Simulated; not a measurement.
# SnTe3Pt2: one candidate of a structure search

Aim: relax a trial structure of SnTe3Pt2 and see where it ends.

Computed with an electronic-structure code (DFT PBE, scalar-relativistic, plane waves, PAW, unless a step's input says otherwise).

## (1) The structure to begin with

It takes space group P4/mmm (No. 123, tetragonal). The conventional cell has a = 4.709 Å, b = 4.709 Å, c = 7.293 Å, α = 90.00°, β = 90.00°, γ = 90.00°. Sn (site symmetry 4/mmm) has 2 Te at 2.14 Å and 4 Pt at 2.35 Å as nearest neighbours. Te (site symmetry 4mm) is surrounded by 1 Sn at 2.14 Å. Around Te (site symmetry 4/mmm) lie 8 Te at 3.65 Å. Pt (site symmetry mmm) is surrounded by 2 Sn at 2.35 Å.

Coordinates:

```
Sn Te Pt
1.0
     4.70867    0.00000    0.00000
     0.00000    4.70867    0.00000
     0.00000    0.00000    7.29296
Sn Te Pt
1 3 2
Direct
  0.00000 0.00000 0.00000
  0.00000 0.00000 0.29364
  0.00000 0.00000 0.70636
  0.50000 0.50000 0.50000
  0.00000 0.50000 0.00000
  0.50000 0.00000 0.00000
```

Recipe of the guess: random cell by space group and Wyckoff sites (P4/mmm, No. 123). Its size is a rough estimate.

## (2) Probe: one point on a coarse mesh

input.yaml

```yaml
crystal:
  lattice:
    - [4.70867236, 0.0, 0.0]
    - [0.0, 4.70867236, 0.0]
    - [0.0, 0.0, 7.29295685]
  atoms:
    - { symbol: Sn, position: [0.0, 0.0, 0.0] }
    - { symbol: Te, position: [0.0, 0.0, 0.29364473] }
    - { symbol: Te, position: [0.0, 0.0, 0.70635527] }
    - { symbol: Te, position: [0.5, 0.5, 0.5] }
    - { symbol: Pt, position: [0.0, 0.5, 0.0] }
    - { symbol: Pt, position: [0.5, 0.0, 0.0] }
basis:
  ecutwfc: 420
kpoints:
  mp_grid: { grid: [4, 4, 4] }
hamiltonian:
  xc: pbe
scf:
  occupations: { method: gaussian, width: 0.1 }
  lower_state_search: "off"
output:
  forces: true
  stress: true
  eigenvalues: true
```

Run with:

```sh
$ dft run input.yaml --threads 1 --pin off --max-ram 2560MiB --backend cpu --events-out ev --progress --plain --runs-dir out
```

What it wrote, cut to the lines that bear on the results:

```text
[...]
SCF converged after 7 iterations
Free energy (F): -51996.747482 eV
[...]
E sigma→0 (E₀):  -51996.734187 eV
Entropy (-TS):   -0.026590 eV (-4.432 meV/atom)
Fermi energy:    11.127594 eV
[...]
--- Forces (eV/Å), atoms counted from 1 ---
  atom   1  Sn    -0.00000000     0.00000000     0.00000000
  atom   2  Te    -0.00000000     0.00000000    14.38254473
  atom   3  Te     0.00000000     0.00000000   -14.38254473
  atom   4  Te     0.00000000     0.00000000     0.00000000
  atom   5  Pt     0.00000000     0.00000000     0.00000000
  atom   6  Pt    -0.00000000     0.00000000     0.00000000
[...]
--- Stress (GPa, compression-positive) ---
       13.966707       0.000000       0.000000
        0.000000      13.966707       0.000000
        0.000000       0.000000      70.934813
  P = ⅓ Tr σ = 32.9561 GPa (329.561 kbar)
--- Band table (eV; the first three rows and the last of 18) ---
[...]
```

Wall time 17 s (1 thread of Intel Xeon at 2.70GHz, shared host); peak memory 0.5 GiB.

From the probe: pressure 33.0 GPa, largest force 14.38 eV/Å, gap on this mesh none (metal). A cheap, loose relaxation comes first.

## (3) Coarse relaxation

input.yaml: that of step 2 with these lines changed.

```diff
@@ -25 +25,6 @@
   eigenvalues: true
+relax:
+  adjacent_minimum: "off"
+  f_tol: 0.04
+  max_steps: 70
+  cell: { stress_tol: 0.4 }
```

Run with:

```sh
$ dft run input.yaml --threads 1 --pin off --max-ram 2560MiB --backend cpu --events-out ev --progress --plain --runs-dir out
```

What it wrote:

```text
Warning: RAYON_NUM_THREADS=1 ignored (pool sized by the plan → 1); use --threads N
Engine: dft, x86_64-unknown-linux-gnu
Pseudopotentials: kind: paw
Pseudopotential: Sn, paw, valence charge 14, recommended cutoff 420 eV (normal), Sn.paw
Pseudopotential: Te, paw, valence charge 16, recommended cutoff 420 eV (normal), Te.paw
Pseudopotential: Pt, paw, valence charge 18, recommended cutoff 420 eV (normal), Pt.paw
Functional definition: PBE
  parameter kappa = 0.804
  parameter beta = 0.06672455060314922
  exchange = pbe_x(kappa = kappa, mu = beta*pi^2/3)
  correlation = pbe_c(beta = beta)
Crystal: 6 atoms, lattice volume = 161.696 Å³
Basis set: ecut = 420 eV, 3177 PW (Γ), exchange–correlation on 64×64×100 points (8 copies of the dense FFT grid, shifted against one another)
Bands: 59, of which v1, the nominal top of the filled ones, is band 49 counted from 1 (48 counted from 0)
Symmetry: 16 space group operations
Space group: P4/mmm (ITA 123), of the structure as read, at distance tolerance 5.4e-5 Å
k-points: 18 of 64
Non-local potential: Sn, projectors of the file, l = 0: 2, l = 1: 2, l = 2: 2, l = 3: 2
Non-local potential: Te, projectors of the file, l = 0: 2, l = 1: 2, l = 2: 2, l = 3: 2
Non-local potential: Pt, projectors of the file, l = 0: 3, l = 1: 2, l = 2: 2, l = 3: 1
PAW form: soft (Blöchl's): semilocal exchange-correlation on the pseudo side does not see the compensation charge
PAW one-centre angular grid: Sn, 590 points (default); XC on 64 Gauss nodes
PAW one-centre angular grid: Te, 590 points (default); XC on 64 Gauss nodes
PAW one-centre angular grid: Pt, 590 points (default); XC on 64 Gauss nodes
Initial density: superposition of atomic densities (neutral atoms: chi_scale 0, normalization atom), corrected by the library's trained network
Initial wavefunctions: pseudopotential atomic-orbital guess
Functional: x = pbe(κ = 0.804, μ = 0.2195149727645171), c = pbe(β = 0.06672455060314922)
SCF iter   1: F=—  HF=-51996.766742 eV  |F-HF|=—  |Δ(HF+E_count)|=         —  Δρ=6.21e-3  dr2=1.54e-1  ethr=1.77e-3  ⟨swp⟩=9.1  Hψ=4737  notcnv=0  defer=11
preconditioner: auto → LDOS  [metal: Δε(μ)=0.111 eV  Ē_g=8.221 eV  σ=0.100 eV  W_gap=0.47  n_scr=36 (ndim 8)  ℏωp=18.9 eV  f_vac=0.027  D(μ)=3.92/eV (n_scr^D=28)  β→1.0]
SCF iter   2: F=—  HF=-51996.753187 eV  |F-HF|=—  |Δ(HF+E_count)|=   1.36e-2  Δρ=3.54e-3  dr2=2.56e-2  ethr=1.57e-4  ⟨swp⟩=2.1  Hψ=1627  notcnv=0  defer=53
SCF iter   3: F=—  HF=-51996.748656 eV  |F-HF|=—  |Δ(HF+E_count)|=   4.53e-3  Δρ=1.33e-3  dr2=4.16e-3  ethr=2.61e-5  ⟨swp⟩=2.5  Hψ=1907  notcnv=0  defer=53
SCF iter   4: F=—  HF=-51996.747725 eV  |F-HF|=—  |Δ(HF+E_count)|=   9.31e-4  Δρ=4.45e-4  dr2=3.89e-4  ethr=4.25e-6  ⟨swp⟩=2.3  Hψ=1767  notcnv=0  defer=53
SCF iter   5: F=—  HF=-51996.747614 eV  |F-HF|=—  |Δ(HF+E_count)|=   1.11e-4  Δρ=9.38e-5  dr2=2.07e-5  ethr=3.97e-7  ⟨swp⟩=2.0  Hψ=1498  notcnv=0  defer=53
SCF iter   6: F=—  HF=-51996.747482 eV  |F-HF|=—  |Δ(HF+E_count)|=   1.32e-4  Δρ=1.66e-5  dr2=5.26e-7  ethr=2.11e-8  ⟨swp⟩=2.2  Hψ=1730  notcnv=0  defer=53
SCF iter   7: F=-51996.747482 eV  HF=-51996.747482 eV  |F-HF|=2.29e-8  |Δ(HF+E_count)|=   1.65e-7  Δρ=5.43e-6  dr2=5.63e-8  ethr=1.02e-10  ⟨swp⟩=15.1  Hψ=5387  notcnv=0
SCF 1 converged in 7 iterations: F = -51996.747482 eV  dr2 = 5.63e-8
relax step   1: F+E_penalty+E_count = -51996.74748197 eV  Δ(F+E_penalty+E_count) = +0.000e0 eV  max|allowed force component| = 1.438e1 eV/Å  Δτ_max = 0.0000 Å  P = +32.956 GPa  Ω = 161.696 Å³  (7 SCF iters, dr2 threshold 1.00e-7 eV, accepted)
Crystal: 6 atoms, lattice volume = 170.490 Å³
Basis set: ecut = 420 eV, 3313 PW (Γ), exchange–correlation on 64×64×100 points (8 copies of the dense FFT grid, shifted against one another)
Initial density: handed on by an earlier stage of this run
Initial wavefunctions: those handed on with the density
iter 1 solved again at ethr=7.08e-4 eV; its pass at ethr=3.10e-3 eV (dr2=6.94e-1 eV) is discarded
SCF iter   1: F=—  HF=-52001.969173 eV  |F-HF|=—  |Δ(HF+E_count)|=         —  Δρ=1.25e-2  dr2=7.02e-1  ethr=7.08e-4  ⟨swp⟩=1.7  Hψ=5436  notcnv=0
preconditioner: auto → LDOS  [metal: Δε(μ)=0.024 eV  Ē_g=7.790 eV  σ=0.100 eV  W_gap=0.13  n_scr=36 (ndim 8)  ℏωp=18.4 eV  f_vac=0.031  D(μ)=5.76/eV (n_scr^D=36)  β→1.0]
SCF iter   2: F=—  HF=-52001.903577 eV  |F-HF|=—  |Δ(HF+E_count)|=   6.56e-2  Δρ=4.31e-3  dr2=3.20e-2  ethr=7.08e-4  ⟨swp⟩=2.7  Hψ=1302  notcnv=0
SCF iter   3: F=—  HF=-52001.897666 eV  |F-HF|=—  |Δ(HF+E_count)|=   5.91e-3  Δρ=2.20e-3  dr2=1.06e-2  ethr=3.27e-5  ⟨swp⟩=2.1  Hψ=2105  notcnv=0  defer=14
SCF iter   4: F=—  HF=-52001.894908 eV  |F-HF|=—  |Δ(HF+E_count)|=   2.76e-3  Δρ=4.46e-4  dr2=7.12e-4  ethr=1.08e-5  ⟨swp⟩=2.0  Hψ=1718  notcnv=0  defer=14
SCF iter   5: F=—  HF=-52001.894794 eV  |F-HF|=—  |Δ(HF+E_count)|=   1.14e-4  Δρ=2.08e-4  dr2=1.36e-4  ethr=7.26e-7  ⟨swp⟩=2.0  Hψ=1746  notcnv=0  defer=14
SCF iter   6: F=—  HF=-52001.894663 eV  |F-HF|=—  |Δ(HF+E_count)|=   1.30e-4  Δρ=5.47e-5  dr2=5.88e-6  ethr=1.38e-7  ⟨swp⟩=2.0  Hψ=1725  notcnv=0  defer=14
SCF iter   7: F=-52001.894663 eV  HF=-52001.894664 eV  |F-HF|=1.36e-7  |Δ(HF+E_count)|=   6.43e-8  Δρ=1.05e-5  dr2=2.53e-7  ethr=6.12e-10  ⟨swp⟩=11.7  Hψ=4951  notcnv=0
the search or the solves at the SCF's close seem to have found levels that the self-consistency loop had missed (the run counts 1). By its estimate they hold under 1e-12 electrons; where the run keeps them, the occupations were computed again with them
SCF 2 converged in 7 iterations: F = -52001.894663 eV  dr2 = 2.53e-7
relax step   2: F+E_penalty+E_count = -52001.89466341 eV  Δ(F+E_penalty+E_count) = -5.147e0 eV  max|allowed force component| = 3.554e0 eV/Å  Δτ_max = 0.1947 Å  P = +16.994 GPa  Ω = 170.490 Å³  energy of the carried Pulay correction = -5.164e-3 eV  (7 SCF iters, dr2 threshold 6.00e-7 eV, accepted)
Crystal: 6 atoms, lattice volume = 184.120 Å³
Basis set: ecut = 420 eV, 3599 PW (Γ), exchange–correlation on 64×64×100 points (8 copies of the dense FFT grid, shifted against one another)
iter 1 solved again at ethr=6.51e-5 eV; its pass at ethr=3.10e-3 eV (dr2=6.38e-2 eV) is discarded
SCF iter   1: F=—  HF=-52003.472792 eV  |F-HF|=—  |Δ(HF+E_count)|=         —  Δρ=4.31e-3  dr2=6.39e-2  ethr=6.51e-5  ⟨swp⟩=2.2  Hψ=5629  notcnv=0
preconditioner: auto → LDOS  [metal: Δε(μ)=0.028 eV  Ē_g=7.410 eV  σ=0.100 eV  W_gap=0.15  n_scr=46 (ndim 8)  ℏωp=17.7 eV  f_vac=0.057  D(μ)=6.75/eV (n_scr^D=46)  β→1.0]
SCF iter   2: F=—  HF=-52003.465110 eV  |F-HF|=—  |Δ(HF+E_count)|=   7.68e-3  Δρ=2.82e-3  dr2=1.67e-2  ethr=6.51e-5  ⟨swp⟩=2.1  Hψ=1949  notcnv=0
SCF iter   3: F=—  HF=-52003.461305 eV  |F-HF|=—  |Δ(HF+E_count)|=   3.81e-3  Δρ=9.53e-4  dr2=3.76e-3  ethr=1.71e-5  ⟨swp⟩=2.0  Hψ=1807  notcnv=0
SCF iter   4: F=—  HF=-52003.460661 eV  |F-HF|=—  |Δ(HF+E_count)|=   6.44e-4  Δρ=3.28e-4  dr2=4.53e-4  ethr=3.84e-6  ⟨swp⟩=2.1  Hψ=1693  notcnv=0
SCF iter   5: F=—  HF=-52003.460560 eV  |F-HF|=—  |Δ(HF+E_count)|=   1.01e-4  Δρ=8.29e-5  dr2=3.18e-5  ethr=4.62e-7  ⟨swp⟩=2.3  Hψ=1567  notcnv=0
SCF iter   6: F=—  HF=-52003.460557 eV  |F-HF|=—  |Δ(HF+E_count)|=   2.60e-6  Δρ=2.73e-5  dr2=3.91e-6  ethr=3.24e-8  ⟨swp⟩=2.2  Hψ=1613  notcnv=0
SCF iter   7: F=-52003.460558 eV  HF=-52003.460558 eV  |F-HF|=8.03e-9  |Δ(HF+E_count)|=   1.45e-7  Δρ=6.06e-6  dr2=6.83e-8  ethr=6.12e-10  ⟨swp⟩=8.3  Hψ=4415  notcnv=0
SCF 3 converged in 7 iterations: F = -52003.460558 eV  dr2 = 6.83e-8
relax step   3: F+E_penalty+E_count = -52003.46055757 eV  Δ(F+E_penalty+E_count) = -1.566e0 eV  max|allowed force component| = 2.298e0 eV/Å  Δτ_max = 0.0131 Å  P = +8.793 GPa  Ω = 184.120 Å³  energy of the carried Pulay correction = -1.265e-2 eV  (7 SCF iters, dr2 threshold 6.00e-7 eV, accepted)
[... from here on, the SCF cycles and remarks between the steps are left out ...]
relax step   4: F+E_penalty+E_count = -52004.35685570 eV  Δ(F+E_penalty+E_count) = -8.963e-1 eV  max|allowed force component| = 9.308e-1 eV/Å  Δτ_max = 0.0508 Å  P = +2.947 GPa  Ω = 198.218 Å³  energy of the carried Pulay correction = -1.980e-2 eV  (7 SCF iters, dr2 threshold 6.00e-7 eV, accepted)
relax step   5: F+E_penalty+E_count = -52004.63851960 eV  Δ(F+E_penalty+E_count) = -2.817e-1 eV  max|allowed force component| = 2.419e-1 eV/Å  Δτ_max = 0.0536 Å  P = +0.493 GPa  Ω = 206.293 Å³  energy of the carried Pulay correction = -2.366e-2 eV  (7 SCF iters, dr2 threshold 6.00e-7 eV, accepted)
relax step   6: F+E_penalty+E_count = -52004.64992446 eV  Δ(F+E_penalty+E_count) = -1.140e-2 eV  max|allowed force component| = 9.607e-2 eV/Å  Δτ_max = 0.0304 Å  P = +0.129 GPa  Ω = 208.124 Å³  energy of the carried Pulay correction = -2.451e-2 eV  (5 SCF iters, dr2 threshold 6.00e-7 eV, accepted)
relax step   7: F+E_penalty+E_count = -52004.65027774 eV  Δ(F+E_penalty+E_count) = -3.533e-4 eV  max|allowed force component| = 4.481e-2 eV/Å  Δτ_max = 0.0091 Å  P = -0.078 GPa  Ω = 208.676 Å³  energy of the carried Pulay correction = -2.476e-2 eV  (5 SCF iters, dr2 threshold 5.77e-7 eV, accepted)
relax step   8: F+E_penalty+E_count = -52004.65062551 eV  Δ(F+E_penalty+E_count) = -3.478e-4 eV  max|allowed force component| = 1.597e-3 eV/Å  Δτ_max = 0.0026 Å  P = -0.006 GPa  Ω = 208.476 Å³  energy of the carried Pulay correction = -2.467e-2 eV  (5 SCF iters, dr2 threshold 1.25e-7 eV, accepted)
relax step   9: F+E_penalty+E_count = -52004.74699767 eV  Δ(F+E_penalty+E_count) = -9.637e-2 eV  max|allowed force component| = 3.134e-4 eV/Å  Δτ_max = 0.0000 Å  P = +0.702 GPa  Ω = 208.476 Å³  stress off target by 1.83e0 GPa  SCF on the basis re-selected at this cell (its energy is not comparable with the rows above)  (7 SCF iters)
relax step  10: F+E_penalty+E_count = -52004.77054141 eV  Δ(F+E_penalty+E_count) = -2.354e-2 eV  max|allowed force component| = 1.419e-2 eV/Å  Δτ_max = 0.0114 Å  P = +0.206 GPa  Ω = 211.668 Å³  energy of the carried Pulay correction = -7.687e-4 eV  (6 SCF iters, dr2 threshold 6.00e-7 eV, accepted)
relax step  11: F+E_penalty+E_count = -52004.77327500 eV  Δ(F+E_penalty+E_count) = -2.734e-3 eV  max|allowed force component| = 1.072e-2 eV/Å  Δτ_max = 0.0091 Å  P = -0.040 GPa  Ω = 213.635 Å³  energy of the carried Pulay correction = -1.267e-3 eV  (6 SCF iters, dr2 threshold 6.00e-7 eV, accepted)
iter 1 solved again at ethr=1.91e-7 eV; its pass at ethr=3.10e-3 eV (dr2=1.88e-4 eV) is discarded
SCF iter   1: F=—  HF=-52004.772909 eV  |F-HF|=—  |Δ(HF+E_count)|=         —  Δρ=1.45e-4  dr2=1.33e-6  ethr=1.91e-7  ⟨swp⟩=3.9  Hψ=6995  notcnv=0
preconditioner: auto → LDOS  [metal: Δε(μ)=0.041 eV  Ē_g=6.839 eV  σ=0.100 eV  W_gap=0.23  n_scr=46 (ndim 8)  ℏωp=16.5 eV  f_vac=0.109  D(μ)=5.04/eV (n_scr^D=36)  β→1.0]
SCF iter   2: F=—  HF=-52004.774447 eV  |F-HF|=—  |Δ(HF+E_count)|=   1.54e-3  Δρ=8.37e-6  dr2=2.06e-7  ethr=1.36e-9  ⟨swp⟩=3.0  Hψ=2075  notcnv=0
SCF iter   3: F=—  HF=-52004.774447 eV  |F-HF|=—  |Δ(HF+E_count)|=   1.17e-7  Δρ=3.94e-6  dr2=6.03e-8  ethr=2.10e-10  ⟨swp⟩=2.0  Hψ=1798  notcnv=0
SCF iter   4: F=—  HF=-52004.774447 eV  |F-HF|=—  |Δ(HF+E_count)|=   1.49e-7  Δρ=9.64e-7  dr2=5.57e-9  ethr=6.15e-11  ⟨swp⟩=2.0  Hψ=1776  notcnv=0
SCF iter   5: F=-52004.774447 eV  HF=-52004.774447 eV  |F-HF|=2.03e-9  |Δ(HF+E_count)|=   3.09e-9  Δρ=8.86e-7  dr2=2.60e-9  ethr=3.92e-12  ⟨swp⟩=7.4  Hψ=4131  notcnv=0
SCF 12 converged in 5 iterations: F = -52004.774447 eV  dr2 = 2.60e-9
relax step  12: F+E_penalty+E_count = -52004.77444718 eV  Δ(F+E_penalty+E_count) = -1.172e-3 eV  max|allowed force component| = 1.076e-2 eV/Å  Δτ_max = 0.0000 Å  P = -0.047 GPa  Ω = 213.635 Å³  stress off target by 7.69e-2 GPa  SCF on the basis re-selected at this cell (its energy is not comparable with the rows above)  (5 SCF iters)
basis re-selected at this cell: Δ(F+E_penalty+E_count) = -1.172e-3 eV, ΔP = -0.006 GPa vs the last step (what re-selecting the basis moved, of the pressure what is left beyond the Pulay correction that the steps carried, after the strain that the cell walked since its last selection, with what the two solves' SCF thresholds leave and, on support functions, any second-order correction that the steps lacked; it is no measure of the basis error at this ecutwfc). This SCF's stress stands 7.69e-2 GPa from its target on what of the cell is left free (relax.cell.stress_tol is 4.00e-1 GPa) and its largest allowed force component is 1.08e-2 eV/Å (relax.f_tol is 4.00e-2 eV/Å): within both
SCF converged after 5 iterations
Free energy (F): -52004.774447 eV
Harris-Foulkes:  -52004.774447 eV  (|F-HF|=2.03e-9)
Internal energy: -52004.749248 eV  (E = F + TS)
E sigma→0 (E₀):  -52004.761848 eV
Entropy (-TS):   -0.025199 eV (-4.200 meV/atom)
Fermi energy:    6.913221 eV
--- Per-component energies (eV) ---
  E_band       = -1789.233586
  E_kinetic    = 2002.592255
  E_local      = -12058.784944  (includes V_loc(G=0)·N_el)
  E_nonlocal   = -558.191058
  E_hartree    = 5953.229150
  E_xc         = -1271.052372
  E_vxc        = -1003.028215  (∫ρ·V_xc dr)
  E_paw        = -37035.313519  (= ΣΔE_a)
  E_vpaw       = -2078.278698  (= ΣTr[D̂ρ^β])
  E_aug_tail   = -0.000144  (compensation charges beyond the density's cutoff)
  E_ewald      = -9037.228615
  E_smearing   = -0.025199  (= −TS)
  E_closure    = 0.000000  (closes the sum)
  Σ components = -52004.774447   (vs F -52004.774447, Δ=0.00e0)
--- Forces (eV/Å), atoms counted from 1 ---
  atom   1  Sn     0.00000000     0.00000000     0.00000000
  atom   2  Te     0.00000000     0.00000000     0.01076117
  atom   3  Te     0.00000000     0.00000000    -0.01076117
  atom   4  Te     0.00000000     0.00000000     0.00000000
  atom   5  Pt     0.00000000     0.00000000     0.00000000
  atom   6  Pt    -0.00000000     0.00000000     0.00000000
  max |Σ_I F_I| component: 1.73e-18 eV/Å
--- Stress (GPa, compression-positive) ---
       -0.031431       0.000000       0.000000
        0.000000      -0.031431       0.000000
        0.000000       0.000000      -0.076873
  P = ⅓ Tr σ = -0.0466 GPa (-0.466 kbar)
--- Band table (eV; the first three rows and the last of 18) ---
  k-point 0: bands = ["-89.9975", "-89.9968", "-44.7451", "-44.7451", "-44.1424", "-44.1424", "-44.0041", "-44.0014", "-30.2399", "-30.1506", "-30.1506", "-30.1215", "-30.1161", "-30.1161", "-30.0332", "-30.0302", "-30.0299", "-30.0267", "-29.8798", "-29.8762", "-29.8484", "-29.8484", "-29.8427", "-14.3563", "-14.2897", "-14.1417", "-14.1417", "-14.0796", "-5.1933", "-3.0900", "-3.0203", "-2.1882", "3.5828", "4.0940", "4.1666", "4.1666", "4.6286", "4.7902", "4.7902", "5.3471", "5.3875", "6.0178", "6.0178", "6.0240", "6.0614", "6.1222", "6.1641", "6.6096", "6.6096", "6.7884", "6.7884", "7.8795", "7.8795", "9.1130", "11.1475", "11.1989", "11.6617", "12.4719", "13.1252"]
  k-point 1: bands = ["-89.9975", "-89.9969", "-44.7451", "-44.7451", "-44.1424", "-44.1424", "-44.0041", "-44.0014", "-30.2398", "-30.1506", "-30.1506", "-30.1215", "-30.1161", "-30.1161", "-30.0332", "-30.0302", "-30.0299", "-30.0267", "-29.8798", "-29.8762", "-29.8484", "-29.8484", "-29.8427", "-14.3563", "-14.2897", "-14.1417", "-14.1417", "-14.0796", "-5.1683", "-3.3919", "-2.9182", "-1.8939", "2.9963", "4.0940", "4.1352", "4.1352", "4.5619", "4.9024", "4.9024", "5.3876", "5.5045", "5.8919", "6.0153", "6.0153", "6.0630", "6.1641", "6.1735", "6.1735", "7.1839", "7.2289", "7.2289", "7.8236", "7.8236", "9.1330", "10.7054", "10.8925", "11.3317", "12.5564", "13.0574"]
  k-point 2: bands = ["-89.9975", "-89.9968", "-44.7451", "-44.7451", "-44.1424", "-44.1424", "-44.0041", "-44.0014", "-30.2398", "-30.1506", "-30.1506", "-30.1216", "-30.1161", "-30.1161", "-30.0331", "-30.0302", "-30.0299", "-30.0267", "-29.8798", "-29.8762", "-29.8484", "-29.8484", "-29.8427", "-14.3563", "-14.2897", "-14.1417", "-14.1417", "-14.0796", "-5.1412", "-3.5638", "-2.9012", "-1.6307", "2.5390", "4.0940", "4.1089", "4.1089", "4.5335", "5.0387", "5.0387", "5.3876", "5.5075", "5.9011", "5.9011", "5.9564", "6.0219", "6.0219", "6.0647", "6.1641", "7.5741", "7.5741", "7.6616", "7.6616", "8.9331", "9.0367", "9.1549", "10.7096", "11.3503", "12.1463", "13.9013"]
  k-point 17: bands = ["-89.9970", "-89.9970", "-44.7614", "-44.7412", "-44.1524", "-44.1331", "-44.0029", "-44.0029", "-30.2397", "-30.1507", "-30.1507", "-30.1215", "-30.1161", "-30.1161", "-30.0329", "-30.0301", "-30.0297", "-30.0268", "-29.8796", "-29.8766", "-29.8485", "-29.8485", "-29.8426", "-14.2303", "-14.1893", "-14.1298", "-14.1298", "-14.0553", "-4.7120", "-3.2334", "-3.0910", "0.3538", "1.6906", "1.6906", "2.1432", "3.1619", "3.1619", "4.7681", "4.7681", "5.0190", "5.2009", "5.2009", "5.3785", "5.4001", "5.8638", "6.2878", "6.5057", "6.5057", "7.4525", "7.4525", "7.7673", "7.7673", "8.9739", "9.1166", "11.3626", "11.3626", "11.7211", "13.0989", "15.2760"]
--- Relaxed structure (10 steps of the walk, 10 accepted, 2 SCFs on fresh bases) ---
  F+E_penalty+E_count = -52004.77444718 eV   max|allowed force component| = 1.076e-2 eV/Å   (the final SCF, on the basis selected at the relaxed cell)
  cell:  # Å, volume = 213.6351 Å³
    - [4.889621169189108, 7.581654919049335e-34, 0.0]
    - [7.581654919049335e-34, 4.889621169189108, 0.0]
    - [0.0, 0.0, 8.935569930332836]
  atoms:
    - { symbol: Sn, position: [6.404214629427819e-36, 1.672618425825093e-36, 0.0] }
    - { symbol: Te, position: [-1.636336752508688e-35, 1.742518897352112e-36, 0.3425461473632252] }
    - { symbol: Te, position: [-1.6203595018739408e-35, 4.743246282190563e-37, 0.657453852636775] }
    - { symbol: Te, position: [0.5, 0.5, 0.5] }
    - { symbol: Pt, position: [2.0783740200700255e-35, 0.5, 0.0] }
    - { symbol: Pt, position: [0.5, -2.845947769314523e-37, 0.0] }
```

It took 3.7 min on 1 thread of Intel Xeon at 2.70GHz, shared host; peak memory 0.6 GiB.

The steps of the relaxation:

```csv
step,energy from step 1 (eV/cell),largest force component (eV/Å),pressure (GPa),volume (Å³)
1,0.0000,14.3825,32.96,161.70
2,-5.1472,3.5536,16.99,170.49
3,-6.7131,2.2976,8.79,184.12
4,-7.6094,0.9308,2.95,198.22
5,-7.8910,0.2419,0.49,206.29
6,-7.9024,0.0961,0.13,208.12
7,-7.9028,0.0448,-0.08,208.68
8,-7.9031,0.0016,-0.01,208.48
9,-7.9995,0.0003,0.70,208.48
10,-8.0231,0.0142,0.21,211.67
11,-8.0258,0.0107,-0.04,213.64
12,-8.0270,0.0108,-0.05,213.64
```

Step 1 is the start. Steps 9, 12 each repeat the geometry before them on a plane-wave basis chosen anew, so the energy can jump there without any move.

|  | before | after | change |
| --- | --- | --- | --- |
| a (Å) | 4.709 | 4.890 | +3.8 % |
| b (Å) | 4.709 | 4.890 | +3.8 % |
| c (Å) | 7.293 | 8.936 | +22.5 % |
| volume (Å³/atom) | 26.95 | 35.61 | +32.1 % |
| shortest distance (Å) | 2.142 | 2.445 | +14.2 % |
| space group (0.01 Å) | P4/mmm | P4/mmm | same |

Forces and stress were held to the start's 16 operations: a distortion of lower symmetry was not tested.

[end of part 1 of 2]
